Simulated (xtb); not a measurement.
# C3H5AlF− (SMILES C#[C][AlH2-][CH2]F): levels of theory compared

We compute a comparison of 3 runs (GFN2-xTB, GFN0-xTB, GFN1-xTB) of C3H5AlF−. 

The results are computed with xtb 6.7.1.

## 1. The molecule

C3H5AlF− has 10 atoms, charge -1, and is taken as a singlet. SMILES: `C#[C][AlH2-][CH2]F`. The C2–Al3 distance was set to 2.601 Å, away from the relaxed value.

Bond lengths: C1–C2 1.211 Å, Al3–C4 2.073 Å, C4–F5 1.417 Å, C1–H6 1.061 Å, Al3–H7 1.599 Å, Al3–H8 1.615 Å, C4–H9 1.108 Å, C4–H10 1.108 Å. Angles: Al3–C4–F5 125.2°, C2–C1–H6 179.6°, Al3–C4–H9 108.5°, Al3–C4–H10 109.5°, F5–C4–H9 103.7°, F5–C4–H10 103.7°, C4–Al3–H7 111.6°, C4–Al3–H8 99.4°, H9–C4–H10 104.3°, H7–Al3–H8 110.7°.

## 2. Energy and gradient at GFN2-xTB (run 1)

The input, xtb.inp:

```
$chrg -1
$spin 0
$end
```

The input, input.xyz:

```xyz
10

C     -2.976074    -0.626778     1.579939
C     -1.895344    -0.636958     1.033139
Al     0.440170    -0.788670    -0.101110
C      1.054670     1.081980    -0.748460
F      0.457910     1.819290    -1.801490
H     -3.924504    -0.612338     2.054569
H      0.470850    -1.861630    -1.286790
H      1.606150    -1.092810     0.973460
H      1.023840     1.779800     0.111960
H      2.125370     1.043150    -1.029960
```

Started as:

```sh
$ xtb input.xyz --grad --gfn2 -I xtb.inp > input.out
```

Log:

```text
* xtb version 6.7.1
[...]
          :  # basis functions                  31          :
[...]
          :  # electrons                        28          :
[...]
          :  Hamiltonian                  GFN2-xTB          :
[...]
          :  net charge                         -1          :
          :  unpaired electrons                  0          :
[...]
   *** convergence criteria satisfied after 14 iterations ***
[...]
         ::                     SUMMARY                     ::
         :::::::::::::::::::::::::::::::::::::::::::::::::::::
         :: total energy             -14.880739354366 Eh    ::
         :: gradient norm              0.054905385060 Eh/a0 ::
         :: HOMO-LUMO gap              4.996692589956 eV    ::
         ::.................................................::
         :: SCC energy               -15.054544210461 Eh    ::
         :: -> isotropic ES            0.132792813735 Eh    ::
         :: -> anisotropic ES          0.013203813064 Eh    ::
         :: -> anisotropic XC          0.006551433901 Eh    ::
         :: -> dispersion             -0.005925037753 Eh    ::
         :: repulsion energy           0.173804856095 Eh    ::
         :: add. restraining           0.000000000000 Eh    ::
         :: total charge              -1.000000000000 e     ::
         :::::::::::::::::::::::::::::::::::::::::::::::::::::
[...]
        14        2.0000           -0.2017549              -5.4900 (HOMO)
        15                         -0.0181298              -0.4933 (LUMO)
[...]
     #   Z          covCN         q      C6AA      α(0)
     1   6 C        1.908    -0.148    35.288     9.594
     2   6 C        1.274    -0.218    44.436    11.275
     3  13 Al       2.841     0.283    95.359    19.904
     4   6 C        3.445    -0.015    23.459     7.341
     5   9 F        0.780    -0.327    12.634     4.199
     6   1 H        0.927    -0.039     3.842     3.065
     7   1 H        0.867    -0.246    15.155     6.097
     8   1 H        0.861    -0.269    17.974     6.641
     9   1 H        0.922    -0.010     3.244     2.817
    10   1 H        0.922    -0.010     3.240     2.815
[...]
     #   Z sym  total        # sym  WBO       # sym  WBO       # sym  WBO
 ---------------------------------------------------------------------------
     1   6 C    3.962 --     2 C    2.927     6 H    0.960
     2   6 C    3.743 --     1 C    2.927     3 Al   0.735
     3  13 Al   3.428 --     7 H    0.853     8 H    0.843     4 C    0.793
                             2 C    0.735
     4   6 C    3.653 --     9 H    0.948    10 H    0.947     5 F    0.885
                             3 Al   0.793
     5   9 F    0.939 --     4 C    0.885
     6   1 H    0.995 --     1 C    0.960
     7   1 H    0.938 --     3 Al   0.853
     8   1 H    0.927 --     3 Al   0.843
     9   1 H    1.000 --     4 C    0.948
    10   1 H    0.999 --     4 C    0.947
 ---------------------------------------------------------------------------
[...]
molecular dipole:
                 x           y           z       tot (Debye)
 q only:        0.728       0.275       0.182
   full:        0.579       0.513       0.369       2.179
molecular quadrupole (traceless):
[...]
          | TOTAL ENERGY              -14.880739354366 Eh   |
          | GRADIENT NORM               0.054905385060 Eh/α |
          | HOMO-LUMO GAP               4.996692589956 eV   |
           -------------------------------------------------
[...]
```

Standard error:

```text
normal termination of xtb
```

It took 0.084 s on 1 thread of AMD EPYC, shared host.

## 3. Energy and forces at GFN0-xTB (run 2)

The input, xcontrol:

```
$chrg -1
$spin 0
$end
```

The input, start.xyz:

```xyz
10
C3H5AlF
C     -2.97607400    -0.62677800     1.57993900
C     -1.89534400    -0.63695800     1.03313900
Al     0.44017000    -0.78867000    -0.10111000
C      1.05467000     1.08198000    -0.74846000
F      0.45791000     1.81929000    -1.80149000
H     -3.92450400    -0.61233800     2.05456900
H      0.47085000    -1.86163000    -1.28679000
H      1.60615000    -1.09281000     0.97346000
H      1.02384000     1.77980000     0.11196000
H      2.12537000     1.04315000    -1.02996000
```

Started as:

```sh
$ xtb start.xyz --input xcontrol --gfn 0 --grad -P 1 > out.txt
```

Log (excerpt; [...] marks lines left out):

```text
* xtb version 6.7.1
[...]
          :  # basis functions                  36          :
[...]
          :  # electrons                        28          :
[...]
 Zeroth order Hamiltonian       ...        0 min,  0.001 sec ( 13.406%)
[...]
         ::                     SUMMARY                     ::
         :::::::::::::::::::::::::::::::::::::::::::::::::::::
         :: total energy             -15.785686021769 Eh    ::
         :: gradient norm              0.055211096994 Eh/a0 ::
         :: HOMO-LUMO gap              4.680096824358 eV    ::
         ::.................................................::
         :: H0 energy                -14.734956668187 Eh    ::
         :: repulsion energy           0.176879348323 Eh    ::
         :: electrostat energy        -1.212625494415 Eh    ::
         :: -> Gsolv                   0.000000000000 Eh    ::
         ::    -> Gsasa                0.000000000000 Eh    ::
         ::    -> Gshift               0.000000000000 Eh    ::
         :: dispersion energy         -0.002391892708 Eh    ::
         :: short-range corr.         -0.012591314781 Eh    ::
         :: add. restraining           0.000000000000 Eh    ::
         :: total charge              -1.000000000000 e     ::
         :::::::::::::::::::::::::::::::::::::::::::::::::::::
[...]
        14        2.0000           -0.4118955             -11.2082 (HOMO)
        15                         -0.2399051              -6.5282 (LUMO)
[...]
          | TOTAL ENERGY              -15.785686021769 Eh   |
          | GRADIENT NORM               0.055211096994 Eh/α |
          | HOMO-LUMO GAP               4.680096824358 eV   |
           -------------------------------------------------
[...]
```

Standard error:

```text
normal termination of xtb
```

Wall time 0.077 s (1 thread of AMD EPYC, shared host).

## 4. Energy and forces at GFN1-xTB (run 3)

The input, coord:

```
$coord
     -5.623964786620     -1.184438760941      2.985652003615  c
     -3.581681071953     -1.203676172889      1.952349758670  c
      0.831800748277     -1.490370302709     -0.191070208461  al
      1.993037451859      2.044645872323     -1.414384415237  c
      0.865324489727      3.437959841270     -3.404322716252  f
     -7.416237734998     -1.157151115701      3.882572714146  h
      0.889777545780     -3.517970845387     -2.431680679907  h
      3.035183615068     -2.065111606252      1.839572793278  h
      1.934777195437      3.363334556609      0.211573736913  h
      4.016367213496      1.971267806903     -1.946342319320  h
$end
```

Started as:

```sh
$ xtb --chrg -1 --grad --json --gfn 1 --parallel 1 -- coord > run.log
```

Log:

```text
* xtb version 6.7.1
[...]
          :  # basis functions                  36          :
[...]
          :  # electrons                        28          :
[...]
          :  Hamiltonian                  GFN1-xTB          :
[...]
          :  net charge                         -1          :
          :  unpaired electrons                  0          :
[...]
   *** convergence criteria satisfied after 9 iterations ***
[...]
         ::                     SUMMARY                     ::
         :::::::::::::::::::::::::::::::::::::::::::::::::::::
         :: total energy             -15.592312703868 Eh    ::
         :: gradient norm              0.045423185910 Eh/a0 ::
         :: HOMO-LUMO gap              5.104625724488 eV    ::
         ::.................................................::
         :: SCC energy               -15.755003693351 Eh    ::
         :: -> electrostatic           0.115779812457 Eh    ::
         :: repulsion energy           0.165294126915 Eh    ::
         :: dispersion energy         -0.002603137431 Eh    ::
         :: halogen bond corr.         0.000000000000 Eh    ::
         :: add. restraining           0.000000000000 Eh    ::
         :: total charge              -1.000000000000 e     ::
         :::::::::::::::::::::::::::::::::::::::::::::::::::::
[...]
        14        2.0000           -0.2345746              -6.3831 (HOMO)
        15                         -0.0469831              -1.2785 (LUMO)
[...]
     #   Z sym  total        # sym  WBO       # sym  WBO       # sym  WBO
 ---------------------------------------------------------------------------
     1   6 c    3.981 --     2 c    2.919     6 h    0.970
     2   6 c    3.726 --     1 c    2.919     3 al   0.705
     3  13 al   3.406 --     8 h    0.836     7 h    0.835     4 c    0.773
                             2 c    0.705
     4   6 c    3.644 --     9 h    0.950    10 h    0.940     5 f    0.848
                             3 al   0.773
     5   9 f    0.975 --     4 c    0.848
     6   1 h    0.997 --     1 c    0.970
     7   1 h    0.968 --     3 al   0.835
     8   1 h    0.959 --     3 al   0.836
     9   1 h    1.019 --     4 c    0.950
    10   1 h    1.017 --     4 c    0.940
 ---------------------------------------------------------------------------
[...]
          | TOTAL ENERGY              -15.592312703868 Eh   |
          | GRADIENT NORM               0.045423185910 Eh/α |
          | HOMO-LUMO GAP               5.104625724488 eV   |
           -------------------------------------------------
[...]
```

Standard error:

```text
normal termination of xtb
```

It took 0.084 s on 1 thread of AMD EPYC, shared host.

## 5. All runs side by side

```
run     level  energy (Eh)  HOMO energy (eV)  LUMO energy (eV)  HOMO–LUMO gap (eV)  wall time
  1  GFN2-xTB   -14.880739             -5.49             -0.49                5.00    0.084 s
  2  GFN0-xTB   -15.785686            -11.21             -6.53                4.68    0.077 s
  3  GFN1-xTB   -15.592313             -6.38             -1.28                5.10    0.084 s
```

## 6. Outcome

| quantity | value |
| --- | --- |
| run 3: total energy | -15.59231 Eh |
| run 3: HOMO energy | -6.38 eV |
| run 3: LUMO energy | -1.28 eV |
| run 3: HOMO–LUMO gap | 5.10 eV |
| run 3: dispersion energy | -6.83 kJ/mol |
| run 3: largest force on an atom | 1.919 eV/Å |

In words: The HOMO–LUMO gap runs from 4.68 eV (GFN0-xTB) to 5.10 eV (GFN1-xTB). All runs together took 0.24 s, the longest 0.084 s.
